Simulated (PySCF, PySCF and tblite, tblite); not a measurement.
# C6H9N: a scan of ring puckering, part 2 of 4

PySCF and tblite. Atoms count from 0.

## 9. Shieldings, coordinate held at 8: revPBE/STO-3G

What the job is given:

```
{"job": {"kind": "nmr", "xc": "revPBE", "basis": "STO-3G", "every": 1, "pop": false}, "charge": 0, "multiplicity": 1}
C      1.538506     0.246611    -0.760771
C      0.340168     0.372929     0.173753
C      0.571748     1.412564     1.140772
N      0.732404     2.234464     1.920408
C     -1.027077     0.488360    -0.546998
C     -1.386613    -0.931205    -0.084533
C     -0.131490    -0.964387     0.799787
H      2.436841     0.002676    -0.196408
H      1.357355    -0.541449    -1.488167
H      1.708183     1.181887    -1.291674
H     -0.955027     0.635789    -1.622670
H     -1.669090     1.259567    -0.124795
H     -2.330815    -1.018388     0.448207
H     -1.368309    -1.665653    -0.887266
H      0.546623    -1.799177     0.634699
H     -0.345138    -0.886255     1.864408
```

The log of the run:

```text
coarse grid: 13160 points
cycle   1  E = -285.1323679040  dE =  8.160e-01  |g| = 4.847e-01  |ddm| = 5.265e+00
cycle   2  E = -284.6753878108  dE =  4.570e-01  |g| = 1.349e+00  |ddm| = 1.907e+00
cycle   3  E = -285.1938627653  dE = -5.185e-01  |g| = 1.241e-01  |ddm| = 1.477e+00
cycle   4  E = -285.1981328608  dE = -4.270e-03  |g| = 2.065e-02  |ddm| = 1.513e-01
cycle   5  E = -285.1982323541  dE = -9.949e-05  |g| = 8.997e-03  |ddm| = 3.136e-02
cycle   6  E = -285.1982553333  dE = -2.298e-05  |g| = 2.703e-03  |ddm| = 1.147e-02
cycle   7  E = -285.1982573762  dE = -2.043e-06  |g| = 5.351e-04  |ddm| = 3.280e-03
final grid: 126592 points
cycle   8  E = -285.1711592940  dE = -7.836e-06  |g| = 6.739e-03  |ddm| = 2.064e-02
cycle   9  E = -285.1711264073  dE =  3.289e-05  |g| = 1.323e-02  |ddm| = 2.060e-02
cycle  10  E = -285.1711658800  dE = -3.947e-05  |g| = 5.074e-03  |ddm| = 1.579e-02
cycle  11  E = -285.1711727576  dE = -6.878e-06  |g| = 1.561e-04  |ddm| = 5.276e-03
cycle  12  E = -285.1711727676  dE = -9.973e-09  |g| = 1.938e-05  |ddm| = 2.997e-04
cycle  13  E = -285.1711727677  dE = -1.140e-10  |g| = 8.619e-06  |ddm| = 3.811e-05
converged SCF energy = -285.1711727677

GIAO shielding tensors (ppm)
atom      isotropic    diamagn.    paramagn.     s11        s22        s33       span
  0 C      207.015     244.360     -37.344    197.394    198.670    224.983     27.589
  1 C      199.164     244.087     -44.923    192.923    201.758    202.810      9.888
  2 C      144.592     266.933    -122.341     68.874     71.427    293.476    224.602
  3 N       78.233     321.260    -243.027    -34.478    -30.420    299.597    334.075
  4 C      197.702     247.397     -49.694    184.276    190.304    218.527     34.251
  5 C      204.901     247.489     -42.587    193.526    201.596    219.582     26.056
  6 C      197.689     247.397     -49.708    184.263    190.266    218.537     34.274
  7 H       31.586      30.182       1.404     26.874     28.670     39.213     12.339
  8 H       31.618      31.690      -0.072     26.352     29.976     38.525     12.173
  9 H       31.583      30.175       1.407     26.876     28.664     39.208     12.331
 10 H       31.382      31.794      -0.412     27.127     28.651     38.368     11.240
 11 H       30.769      31.621      -0.852     26.830     28.321     37.158     10.328
 12 H       31.418      30.473       0.945     26.962     27.744     39.549     12.586
 13 H       31.320      31.208       0.112     26.875     28.134     38.950     12.075
 14 H       31.381      31.801      -0.420     27.131     28.647     38.366     11.235
 15 H       30.770      31.621      -0.851     26.827     28.324     37.159     10.332
```

Wall time 6.6 s (1 thread of Arm Neoverse V1, shared host); peak memory 0.37 GiB.

In short: HOMO -5.60 eV, LUMO 2.99 eV; dipole 3.23 D.

The input is unsound on purpose (minimal basis), so these values are not to be used.

## 10. Shieldings, coordinate held at 34.2: revPBE/STO-3G

What the job is given:

```
{"job": {"kind": "nmr", "xc": "revPBE", "basis": "STO-3G", "every": 1, "pop": false}, "charge": 0, "multiplicity": 1}
C      1.432564     0.120137    -0.840404
C      0.337599     0.397508     0.174077
C      0.751442     1.459024     1.056003
N      1.051091     2.296380     1.776610
C     -1.107118     0.537165    -0.356106
C     -1.163970    -0.992152    -0.292804
C     -0.266166    -0.860689     0.937067
H      2.353285    -0.149019    -0.324973
H      1.168820    -0.686431    -1.517517
H      1.619911     1.016554    -1.430158
H     -1.227660     1.017180    -1.329449
H     -1.760864     1.008835     0.370401
H     -2.144637    -1.446538    -0.142733
H     -0.674350    -1.472699    -1.130235
H      0.427059    -1.670489     1.164038
H     -0.804766    -0.559023     1.827731
```

The log of the run:

```text
coarse grid: 13160 points
cycle   1  E = -285.1170925065  dE =  8.496e-01  |g| = 4.861e-01  |ddm| = 5.262e+00
cycle   2  E = -284.6505778412  dE =  4.665e-01  |g| = 1.361e+00  |ddm| = 1.922e+00
cycle   3  E = -285.1795845160  dE = -5.290e-01  |g| = 1.175e-01  |ddm| = 1.487e+00
cycle   4  E = -285.1833602184  dE = -3.776e-03  |g| = 2.151e-02  |ddm| = 1.449e-01
cycle   5  E = -285.1834691409  dE = -1.089e-04  |g| = 9.440e-03  |ddm| = 3.354e-02
cycle   6  E = -285.1834942278  dE = -2.509e-05  |g| = 3.077e-03  |ddm| = 1.235e-02
cycle   7  E = -285.1834968738  dE = -2.646e-06  |g| = 5.733e-04  |ddm| = 3.707e-03
final grid: 126592 points
cycle   8  E = -285.1563152773  dE = -6.856e-06  |g| = 7.307e-03  |ddm| = 2.141e-02
cycle   9  E = -285.1562736398  dE =  4.164e-05  |g| = 1.475e-02  |ddm| = 2.253e-02
cycle  10  E = -285.1563231642  dE = -4.952e-05  |g| = 5.379e-03  |ddm| = 1.734e-02
cycle  11  E = -285.1563309250  dE = -7.761e-06  |g| = 1.597e-04  |ddm| = 5.632e-03
cycle  12  E = -285.1563309356  dE = -1.056e-08  |g| = 2.718e-05  |ddm| = 3.172e-04
cycle  13  E = -285.1563309358  dE = -2.213e-10  |g| = 9.720e-06  |ddm| = 4.839e-05
converged SCF energy = -285.1563309358

GIAO shielding tensors (ppm)
atom      isotropic    diamagn.    paramagn.     s11        s22        s33       span
  0 C      210.309     244.322     -34.013    201.601    202.842    226.485     24.884
  1 C      196.610     244.659     -48.050    185.190    197.390    207.249     22.060
  2 C      144.828     266.696    -121.868     68.872     72.222    293.391    224.519
  3 N       79.694     321.137    -241.443    -34.506    -28.847    302.435    336.941
  4 C      197.132     248.474     -51.342    182.361    198.321    210.715     28.353
  5 C      202.648     248.359     -45.711    186.360    206.901    214.684     28.323
  6 C      194.044     248.932     -54.888    178.124    194.175    209.833     31.709
  7 H       31.533      30.248       1.285     26.693     28.626     39.279     12.587
  8 H       31.660      31.979      -0.319     25.449     31.015     38.516     13.067
  9 H       31.559      30.215       1.344     26.732     28.608     39.337     12.605
 10 H       31.444      31.368       0.076     26.824     27.871     39.638     12.814
 11 H       30.894      32.376      -1.482     27.279     28.313     37.089      9.810
 12 H       31.657      30.264       1.393     26.517     27.400     41.053     14.536
 13 H       31.359      32.694      -1.335     25.455     31.161     37.460     12.005
 14 H       31.339      31.441      -0.102     26.817     27.879     39.321     12.504
 15 H       30.840      32.425      -1.585     27.293     28.345     36.881      9.587
```

Run time: 6.7 s. Hardware: 1 thread of Arm Neoverse V1, shared host; peak memory 0.37 GiB.

Key values: HOMO -5.54 eV, LUMO 2.98 eV; dipole 3.24 D.

The input is unsound on purpose (minimal basis), so these values are not to be used.

## 11. Shieldings, coordinate held at -28.9: revPBE/STO-3G

What the job is given:

```
{"job": {"kind": "nmr", "xc": "revPBE", "basis": "STO-3G", "every": 1, "pop": false}, "charge": 0, "multiplicity": 1}
C      1.680013     0.463166    -0.634492
C      0.341685     0.296039     0.076330
C      0.244984     1.234657     1.160888
N      0.188096     1.988568     2.019301
C     -0.945592     0.269297    -0.779149
C     -1.521490    -0.685087     0.273326
C     -0.081345    -1.141499     0.527536
H      2.502433     0.297368     0.059333
H      1.760854    -0.252726    -1.450008
H      1.770244     1.469127    -1.041450
H     -0.768250    -0.225407    -1.730142
H     -1.456803     1.217854    -0.942645
H     -1.932949    -0.148729     1.124065
H     -2.231881    -1.437309    -0.066863
H      0.253098    -1.883050    -0.191924
H      0.189141    -1.446528     1.537443
```

The log of the run:

```text
coarse grid: 13160 points
cycle   1  E = -285.1244735819  dE =  8.443e-01  |g| = 4.878e-01  |ddm| = 5.262e+00
cycle   2  E = -284.6625351026  dE =  4.619e-01  |g| = 1.355e+00  |ddm| = 1.919e+00
cycle   3  E = -285.1868456586  dE = -5.243e-01  |g| = 1.246e-01  |ddm| = 1.488e+00
cycle   4  E = -285.1911284746  dE = -4.283e-03  |g| = 2.108e-02  |ddm| = 1.504e-01
cycle   5  E = -285.1912266356  dE = -9.816e-05  |g| = 9.515e-03  |ddm| = 3.053e-02
cycle   6  E = -285.1912524190  dE = -2.578e-05  |g| = 2.786e-03  |ddm| = 1.207e-02
cycle   7  E = -285.1912545522  dE = -2.133e-06  |g| = 5.825e-04  |ddm| = 3.310e-03
final grid: 126592 points
cycle   8  E = -285.1640695615  dE = -7.027e-06  |g| = 7.001e-03  |ddm| = 2.091e-02
cycle   9  E = -285.1640309074  dE =  3.865e-05  |g| = 1.419e-02  |ddm| = 2.168e-02
cycle  10  E = -285.1640769584  dE = -4.605e-05  |g| = 5.170e-03  |ddm| = 1.673e-02
cycle  11  E = -285.1640841080  dE = -7.150e-06  |g| = 1.373e-04  |ddm| = 5.392e-03
cycle  12  E = -285.1640841156  dE = -7.572e-09  |g| = 2.466e-05  |ddm| = 2.689e-04
cycle  13  E = -285.1640841158  dE = -1.921e-10  |g| = 9.028e-06  |ddm| = 4.458e-05
converged SCF energy = -285.1640841158

GIAO shielding tensors (ppm)
atom      isotropic    diamagn.    paramagn.     s11        s22        s33       span
  0 C      207.558     243.904     -36.347    193.689    202.189    226.796     33.107
  1 C      194.475     245.046     -50.571    185.562    194.836    203.027     17.465
  2 C      143.729     267.761    -124.033     68.644     71.535    291.008    222.364
  3 N       77.918     321.684    -243.766    -38.251    -37.017    309.023    347.273
  4 C      196.570     248.455     -51.885    183.558    193.473    212.679     29.121
  5 C      201.585     248.912     -47.327    188.586    205.879    210.290     21.704
  6 C      195.218     248.637     -53.419    181.804    191.663    212.185     30.381
  7 H       31.591      29.907       1.684     26.731     28.854     39.187     12.456
  8 H       31.985      31.017       0.968     26.418     30.000     39.537     13.119
  9 H       31.597      29.889       1.708     26.762     28.827     39.201     12.439
 10 H       31.297      32.671      -1.374     27.527     28.516     37.848     10.321
 11 H       31.166      31.421      -0.255     26.756     27.817     38.926     12.170
 12 H       30.972      32.059      -1.087     26.284     29.701     36.930     10.646
 13 H       31.607      30.391       1.216     26.609     27.379     40.834     14.225
 14 H       31.268      32.690      -1.422     27.531     28.510     37.763     10.233
 15 H       31.117      31.455      -0.338     26.743     27.833     38.774     12.031
```

Run time: 6.9 s. Hardware: 1 thread of Arm Neoverse V1, shared host; peak memory 0.37 GiB.

Key values: HOMO -5.73 eV, LUMO 2.93 eV; dipole 3.14 D.

The input is unsound on purpose (minimal basis), so these values are not to be used.

## 12. Shieldings, coordinate held at -15.6: revPBE/STO-3G

What the job is given:

```
{"job": {"kind": "nmr", "xc": "revPBE", "basis": "STO-3G", "every": 1, "pop": false}, "charge": 0, "multiplicity": 1}
C      1.649813     0.389244    -0.683865
C      0.346582     0.314390     0.102394
C      0.356517     1.296551     1.155135
N      0.362336     2.076579     1.991834
C     -0.974142     0.364413    -0.704728
C     -1.513262    -0.787642     0.154089
C     -0.083967    -1.076937     0.633139
H      2.498528     0.198339    -0.029012
H      1.648744    -0.353030    -1.479585
H      1.767570     1.376943    -1.126650
H     -0.814397     0.081623    -1.743031
H     -1.524679     1.302607    -0.667081
H     -2.152464    -0.435368     0.960684
H     -2.016679    -1.592153    -0.378027
H      0.397763    -1.879369     0.078254
H      0.049996    -1.245846     1.700168
```

The log of the run:

```text
coarse grid: 13160 points
cycle   1  E = -285.1315711778  dE =  8.250e-01  |g| = 4.880e-01  |ddm| = 5.263e+00
cycle   2  E = -284.6697476289  dE =  4.618e-01  |g| = 1.356e+00  |ddm| = 1.920e+00
cycle   3  E = -285.1939530035  dE = -5.242e-01  |g| = 1.255e-01  |ddm| = 1.487e+00
cycle   4  E = -285.1983120673  dE = -4.359e-03  |g| = 2.073e-02  |ddm| = 1.518e-01
cycle   5  E = -285.1984090224  dE = -9.696e-05  |g| = 9.181e-03  |ddm| = 3.035e-02
cycle   6  E = -285.1984329395  dE = -2.392e-05  |g| = 2.688e-03  |ddm| = 1.163e-02
cycle   7  E = -285.1984349470  dE = -2.008e-06  |g| = 5.516e-04  |ddm| = 3.232e-03
final grid: 126592 points
cycle   8  E = -285.1704259325  dE = -7.197e-06  |g| = 6.822e-03  |ddm| = 2.071e-02
cycle   9  E = -285.1703950944  dE =  3.084e-05  |g| = 1.296e-02  |ddm| = 2.066e-02
cycle  10  E = -285.1704324613  dE = -3.737e-05  |g| = 5.277e-03  |ddm| = 1.577e-02
cycle  11  E = -285.1704398597  dE = -7.398e-06  |g| = 1.404e-04  |ddm| = 5.416e-03
cycle  12  E = -285.1704398676  dE = -7.888e-09  |g| = 2.652e-05  |ddm| = 2.737e-04
cycle  13  E = -285.1704398678  dE = -2.157e-10  |g| = 8.661e-06  |ddm| = 4.589e-05
converged SCF energy = -285.1704398678

GIAO shielding tensors (ppm)
atom      isotropic    diamagn.    paramagn.     s11        s22        s33       span
  0 C      207.005     244.030     -37.025    193.722    201.206    226.088     32.366
  1 C      197.260     244.373     -47.113    191.027    200.119    200.635      9.607
  2 C      143.984     267.466    -123.482     69.247     70.589    292.114    222.867
  3 N       78.380     321.576    -243.196    -35.360    -33.055    303.555    338.914
  4 C      197.197     247.811     -50.614    185.070    189.021    217.501     32.432
  5 C      203.804     248.002     -44.197    191.596    203.189    216.629     25.033
  6 C      197.049     247.821     -50.772    184.921    188.789    217.436     32.514
  7 H       31.599      29.938       1.661     26.783     28.825     39.188     12.405
  8 H       31.881      31.220       0.661     26.552     29.907     39.184     12.632
  9 H       31.601      29.933       1.669     26.789     28.823     39.192     12.403
 10 H       31.189      32.272      -1.084     27.076     28.768     37.722     10.645
 11 H       31.060      31.484      -0.424     26.920     28.082     38.180     11.260
 12 H       31.022      31.298      -0.276     26.876     28.400     37.791     10.915
 13 H       31.581      30.478       1.104     26.868     27.581     40.295     13.427
 14 H       31.184      32.274      -1.091     27.076     28.762     37.714     10.638
 15 H       31.051      31.497      -0.446     26.917     28.079     38.157     11.240
```

Run time: 7.1 s. Hardware: 1 thread of Arm Neoverse V1, shared host; peak memory 0.37 GiB.

This run: HOMO -5.65 eV, LUMO 3.04 eV; dipole 3.18 D.

The input is unsound on purpose (minimal basis), so these values are not to be used.

## 13. Shieldings, coordinate held at 0: revPBE/STO-3G

What the job is given:

```
{"job": {"kind": "nmr", "xc": "revPBE", "basis": "STO-3G", "every": 1, "pop": false}, "charge": 0, "multiplicity": 1}
C      1.582761     0.298408    -0.734034
C      0.341316     0.352651     0.150909
C      0.504220     1.377596     1.148167
N      0.624070     2.190304     1.944487
C     -1.009841     0.451509    -0.602503
C     -1.446272    -0.894257    -0.004754
C     -0.111839    -1.004459     0.747696
H      2.465145     0.075461    -0.135995
H      1.466294    -0.475527    -1.489985
H      1.736298     1.255079    -1.231322
H     -0.897326     0.456953    -1.684518
H     -1.623698     1.300360    -0.306563
H     -2.318582    -0.831485     0.641476
H     -1.611956    -1.679193    -0.739773
H      0.517588    -1.837704     0.442753
H     -0.199909    -1.007362     1.832708
```

The log of the run:

```text
coarse grid: 13160 points
cycle   1  E = -285.1322070970  dE =  8.135e-01  |g| = 4.860e-01  |ddm| = 5.265e+00
cycle   2  E = -284.6734095224  dE =  4.588e-01  |g| = 1.352e+00  |ddm| = 1.912e+00
cycle   3  E = -285.1940267967  dE = -5.206e-01  |g| = 1.250e-01  |ddm| = 1.481e+00
cycle   4  E = -285.1983616773  dE = -4.335e-03  |g| = 2.060e-02  |ddm| = 1.521e-01
cycle   5  E = -285.1984597146  dE = -9.804e-05  |g| = 9.032e-03  |ddm| = 3.102e-02
cycle   6  E = -285.1984828909  dE = -2.318e-05  |g| = 2.687e-03  |ddm| = 1.152e-02
cycle   7  E = -285.1984849100  dE = -2.019e-06  |g| = 5.372e-04  |ddm| = 3.260e-03
final grid: 126592 points
cycle   8  E = -285.1710550317  dE = -8.020e-06  |g| = 6.751e-03  |ddm| = 2.086e-02
cycle   9  E = -285.1710250394  dE =  2.999e-05  |g| = 1.280e-02  |ddm| = 2.043e-02
cycle  10  E = -285.1710614095  dE = -3.637e-05  |g| = 5.213e-03  |ddm| = 1.556e-02
cycle  11  E = -285.1710686352  dE = -7.226e-06  |g| = 1.492e-04  |ddm| = 5.361e-03
cycle  12  E = -285.1710686443  dE = -9.101e-09  |g| = 1.232e-05  |ddm| = 2.833e-04
cycle  13  E = -285.1710686444  dE = -6.810e-11  |g| = 3.482e-06  |ddm| = 2.712e-05
converged SCF energy = -285.1710686444

GIAO shielding tensors (ppm)
atom      isotropic    diamagn.    paramagn.     s11        s22        s33       span
  0 C      206.650     244.224     -37.574    196.463    198.324    225.164     28.701
  1 C      199.013     244.008     -44.995    193.895    199.886    203.258      9.363
  2 C      144.412     267.087    -122.675     69.048     70.934    293.253    224.205
  3 N       78.267     321.367    -243.101    -33.643    -31.271    299.714    333.358
  4 C      197.693     247.339     -49.645    185.055    188.809    219.217     34.162
  5 C      205.191     247.354     -42.162    194.467    201.315    219.793     25.327
  6 C      197.688     247.334     -49.646    185.059    188.774    219.230     34.171
  7 H       31.576      30.081       1.495     26.846     28.728     39.155     12.308
  8 H       31.680      31.502       0.178     26.489     29.839     38.711     12.222
  9 H       31.575      30.078       1.497     26.850     28.724     39.152     12.302
 10 H       31.299      31.933      -0.634     27.075     28.780     38.040     10.966
 11 H       30.859      31.532      -0.673     26.885     28.275     37.417     10.532
 12 H       31.291      30.636       0.655     27.034     27.857     38.983     11.949
 13 H       31.424      30.860       0.564     26.963     27.861     39.449     12.487
 14 H       31.298      31.939      -0.641     27.080     28.775     38.039     10.960
 15 H       30.859      31.530      -0.671     26.881     28.278     37.420     10.538
```

Run time: 6.9 s. Hardware: 1 thread of Arm Neoverse V1, shared host; peak memory 0.37 GiB.

Key values: HOMO -5.61 eV, LUMO 3.01 eV; dipole 3.22 D.

The input is unsound on purpose (minimal basis), so these values are not to be used.

## 14. Shieldings, coordinate held at 15.5: revPBE/STO-3G

What the job is given:

```
{"job": {"kind": "nmr", "xc": "revPBE", "basis": "STO-3G", "every": 1, "pop": false}, "charge": 0, "multiplicity": 1}
C      1.494055     0.199247    -0.783092
C      0.336844     0.389260     0.190900
C      0.632627     1.440928     1.126653
N      0.840055     2.272775     1.884609
C     -1.047389     0.514632    -0.493017
C     -1.320025    -0.957833    -0.157029
C     -0.158185    -0.926372     0.845433
H      2.404200    -0.061042    -0.245109
H      1.261446    -0.598694    -1.484682
H      1.673582     1.115982    -1.342463
H     -1.021358     0.782665    -1.547434
H     -1.709284     1.198803     0.034344
H     -2.301242    -1.179594     0.256592
H     -1.131163    -1.622339    -0.997395
H      0.546478    -1.755134     0.809507
H     -0.488449    -0.777799     1.871804
```

The log of the run:

```text
coarse grid: 13160 points
cycle   1  E = -285.1321486381  dE =  8.222e-01  |g| = 4.840e-01  |ddm| = 5.264e+00
cycle   2  E = -284.6756403875  dE =  4.565e-01  |g| = 1.348e+00  |ddm| = 1.903e+00
cycle   3  E = -285.1934820993  dE = -5.178e-01  |g| = 1.230e-01  |ddm| = 1.474e+00
cycle   4  E = -285.1976638579  dE = -4.182e-03  |g| = 2.079e-02  |ddm| = 1.501e-01
cycle   5  E = -285.1977653439  dE = -1.015e-04  |g| = 8.990e-03  |ddm| = 3.164e-02
cycle   6  E = -285.1977882350  dE = -2.289e-05  |g| = 2.726e-03  |ddm| = 1.144e-02
cycle   7  E = -285.1977903089  dE = -2.074e-06  |g| = 5.375e-04  |ddm| = 3.302e-03
final grid: 126592 points
cycle   8  E = -285.1708900515  dE = -7.194e-06  |g| = 6.915e-03  |ddm| = 2.077e-02
cycle   9  E = -285.1708527824  dE =  3.727e-05  |g| = 1.395e-02  |ddm| = 2.131e-02
cycle  10  E = -285.1708971686  dE = -4.439e-05  |g| = 5.092e-03  |ddm| = 1.642e-02
cycle  11  E = -285.1709041250  dE = -6.956e-06  |g| = 1.543e-04  |ddm| = 5.333e-03
cycle  12  E = -285.1709041348  dE = -9.794e-09  |g| = 1.867e-05  |ddm| = 2.971e-04
cycle  13  E = -285.1709041349  dE = -1.083e-10  |g| = 8.296e-06  |ddm| = 3.670e-05
converged SCF energy = -285.1709041349

GIAO shielding tensors (ppm)
atom      isotropic    diamagn.    paramagn.     s11        s22        s33       span
  0 C      207.514     244.506     -36.992    197.226    200.377    224.938     27.712
  1 C      198.769     244.262     -45.493    191.124    201.509    203.673     12.549
  2 C      144.766     266.795    -122.029     68.825     71.953    293.521    224.696
  3 N       78.289     321.171    -242.882    -35.438    -30.131    300.435    335.872
  4 C      197.637     247.619     -49.982    183.580    192.132    217.199     33.619
  5 C      204.201     247.826     -43.625    191.539    202.478    218.585     27.046
  6 C      197.491     247.653     -50.162    183.452    191.973    217.048     33.596
  7 H       31.568      30.268       1.300     26.861     28.609     39.234     12.372
  8 H       31.574      31.863      -0.289     26.112     30.231     38.380     12.268
  9 H       31.570      30.267       1.303     26.867     28.608     39.235     12.368
 10 H       31.450      31.687      -0.237     27.130     28.479     38.741     11.612
 11 H       30.739      31.743      -1.004     26.862     28.305     37.051     10.189
 12 H       31.527      30.394       1.134     26.875     27.649     40.058     13.183
 13 H       31.259      31.631      -0.372     26.651     28.642     38.482     11.831
 14 H       31.440      31.689      -0.249     27.125     28.475     38.720     11.595
 15 H       30.732      31.748      -1.016     26.856     28.306     37.032     10.176
```

Run time: 6.5 s. Hardware: 1 thread of Arm Neoverse V1, shared host; peak memory 0.37 GiB.

This run: HOMO -5.60 eV, LUMO 2.97 eV; dipole 3.24 D.

The input is unsound on purpose (minimal basis), so these values are not to be used.

(Continued in part 3 of 4.)
